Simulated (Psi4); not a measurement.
# SnO (tin(ii) oxide): wB97M-V/def2-TZVPPD (core potential)

Aim: the vertical electron affinity of SnO (tin(ii) oxide) at wB97M-V/def2-TZVPPD (core potential), from 2 runs. 

Program for the calculation: Psi4 1.11.

1 further run of the same task is left out (set aside as unsound or not needed).

### 1 The molecule

SnO has 2 atoms, charge 0, and is taken as a singlet. SMILES: `[O]=[Sn]`. The shape is that of a PBE0-D4/def2-TZVP optimisation.

Bond lengths: O1–Sn2 1.818 Å.

### 2 A single-point energy at wB97M-V/def2-TZVPPD (core potential)

The input, osn_ase.py:

```python
import numpy as np
from ase.calculators.psi4 import Psi4
from ase import Atoms

mol = Atoms(['O', 'Sn'], positions=[
    [0.000000, 0.000000, -0.007080],
    [0.000000, 0.000000, 1.810660],
])
calc = Psi4(atoms=mol, method='wb97m-v', basis='def2-TZVPPD', memory='2200MB', num_threads=1, charge=0, multiplicity=1, label='osn')
calc.psi4.set_options({'puream': True, 'e_convergence': 1e-09, 'd_convergence': 1e-08, 'scf_type': 'pk', 'dft_radial_points': 99, 'dft_spherical_points': 590})
mol.calc = calc

print(f'energy: {mol.get_potential_energy():.6f} eV')
```

Run with:

```
$ python osn_ase.py
```

osn.dat:

```text
[...]
    !!!  WARNING: ECP capability is in beta. Please check occupations closely.  !!!
[...]
  Running in c1 symmetry.
[...]
  Nuclear repulsion =   51.236804536358335
[...]
  Multiplicity = 1
[...]
  Nalpha       = 15
  Nbeta        = 15
[...]
    Number of basis functions: 96
[...]
   @RKS iter   1:  -289.03617399068651   -1.30275e+00   1.07350e-02 DIIS/ADIIS
[...]
   @RKS iter  13:  -289.48591765517841   -7.95808e-12   5.87302e-09 DIIS
[...]
    Orbital Energies [Eh]
    ---------------------
    Doubly Occupied:
       1A    -19.293429     2A     -5.265437     3A     -3.599925
       4A     -3.599925     5A     -3.585800     6A     -1.171410
       7A     -1.159262     8A     -1.159262     9A     -1.148141
      10A     -1.148141    11A     -0.974563    12A     -0.530988
      13A     -0.377189    14A     -0.377189    15A     -0.364645
[...]
  @RKS Final Energy:  -289.48591765517841
   => Energetics <=
    Nuclear Repulsion Energy =             51.2368045363583349
    One-Electron Energy =                -582.5681182406526659
    Two-Electron Energy =                 260.5666265290948331
    DFT Exchange-Correlation Energy =     -18.8396652603615706
    Empirical Dispersion Energy =           0.0000000000000000
    VV10 Nonlocal Energy =                  0.1184347803826626
    Total Energy =                       -289.4859176551784117
[...]
 Multipole Moments:
 ------------------------------------------------------------------------------------
     Multipole            Electronic (a.u.)      Nuclear  (a.u.)        Total (a.u.)
 ------------------------------------------------------------------------------------
 L = 1.  Multiply by 2.5417464519 to convert [e a0] to [Debye]
 Dipole X            :          0.0000001            0.0000000            0.0000001
 Dipole Y            :         -0.0000010            0.0000000           -0.0000010
 Dipole Z            :         17.1472014          -15.3512859            1.7959154
 Magnitude           :                                                    1.7959154
[...]
```

On the terminal:

```text
energy: -7877.313054 eV
```

It took 51 s on 1 thread of Intel Xeon at 2.50GHz (Skylake/Cascade Lake), shared host; peak memory 1.2 GiB.

### 3 The doublet anion, same level

The input, osn.xyz:

```xyz
2
OSn
O      0.000000     0.000000    -0.007080
Sn     0.000000     0.000000     1.810660
```

The input, job.py:

```python
import psi4

psi4.set_memory(2200000000)
psi4.set_num_threads(1)
psi4.core.set_output_file('output.dat', False)

with open('osn.xyz') as f:
    atoms = ''.join(f.readlines()[2:])
molecule = psi4.geometry('-1 2\n' + atoms + 'symmetry c1')

psi4.set_options({
    'basis': 'def2-TZVPPD',
    'reference': 'uks',
    'puream': True,
    'e_convergence': 1e-09,
    'd_convergence': 1e-08,
    'scf_type': 'pk',
    'dft_radial_points': 99,
    'dft_spherical_points': 590,
    'maxiter': 100,
})

energy_value = psi4.energy('wb97m-v')
print('E =', round(energy_value, 9))
```

Run with:

```
$ python job.py
```

output.dat:

```text
[...]
    !!!  WARNING: ECP capability is in beta. Please check occupations closely.  !!!
[...]
  Running in c1 symmetry.
[...]
  Nuclear repulsion =   51.236804536358335
[...]
  Multiplicity = 2
[...]
  Nalpha       = 16
  Nbeta        = 15
[...]
    Number of basis functions: 96
[...]
   @UKS iter   1:  -288.94438823594317   -1.21097e+00   1.15187e-02 ADIIS/DIIS
[...]
   @UKS iter  18:  -289.50213076599107   -5.34328e-12   3.72391e-09 DIIS
[...]
   @S^2 Observed:                7.543997236E-01
[...]
    Orbital Energies [Eh]
    ---------------------
    Alpha Occupied:
       1A    -19.069386     2A     -5.021068     3A     -3.357372
       4A     -3.350814     5A     -3.344387     6A     -0.934626
       7A     -0.913272     8A     -0.912982     9A     -0.908596
      10A     -0.903042    11A     -0.757105    12A     -0.316200
      13A     -0.182157    14A     -0.166497    15A     -0.152192
      16A     -0.011495
    Alpha Virtual:
      17A      0.168219    18A      0.177468    19A      0.203483
      20A      0.234214    21A      0.237982    22A      0.240706
      23A      0.255178    24A      0.257735    25A      0.297031
[...]
  @UKS Final Energy:  -289.50213076599107
   => Energetics <=
    Nuclear Repulsion Energy =             51.2368045363583349
    One-Electron Energy =                -589.5750895614689853
    Two-Electron Energy =                 267.6330821263955499
    DFT Exchange-Correlation Energy =     -18.9174097875756964
    Empirical Dispersion Energy =           0.0000000000000000
    VV10 Nonlocal Energy =                  0.1204819202996973
    Total Energy =                       -289.5021307659910690
[...]
 Multipole Moments:
 ------------------------------------------------------------------------------------
     Multipole            Electronic (a.u.)      Nuclear  (a.u.)        Total (a.u.)
 ------------------------------------------------------------------------------------
 L = 1.  Multiply by 2.5417464519 to convert [e a0] to [Debye]
 Dipole X            :         -0.0000000            0.0000000           -0.0000000
 Dipole Y            :         -0.0000000            0.0000000           -0.0000000
 Dipole Z            :         16.6245114          -15.3512859            1.2732255
 Magnitude           :                                                    1.2732255
[...]
```

On the terminal:

```text
E = -289.502130766
```

Wall time 84 s (1 thread of Intel Xeon at 2.50GHz (Skylake/Cascade Lake), shared host); peak memory 1.1 GiB.

### 4 Summary of results

At wB97M-V/def2-TZVPPD (core potential):

```
                                         quantity          value
                        singlet SnO: total energy  -289.48592 Eh
                       singlet SnO: dipole moment         4.56 D
                         singlet SnO: HOMO energy       -9.92 eV
                         singlet SnO: LUMO energy       -0.60 eV
                       singlet SnO: HOMO–LUMO gap        9.32 eV
                      doublet anion: total energy  -289.50213 Eh
doublet anion: HOMO energy (highest over α and β)       -0.31 eV
 doublet anion: LUMO energy (lowest over α and β)        4.58 eV
                              doublet anion: ⟨S²⟩          0.754
vertical electron affinity (to the doublet anion)       0.441 eV
```

In words: At fixed nuclei the extra electron is bound by 0.44 eV (42.6 kJ/mol).
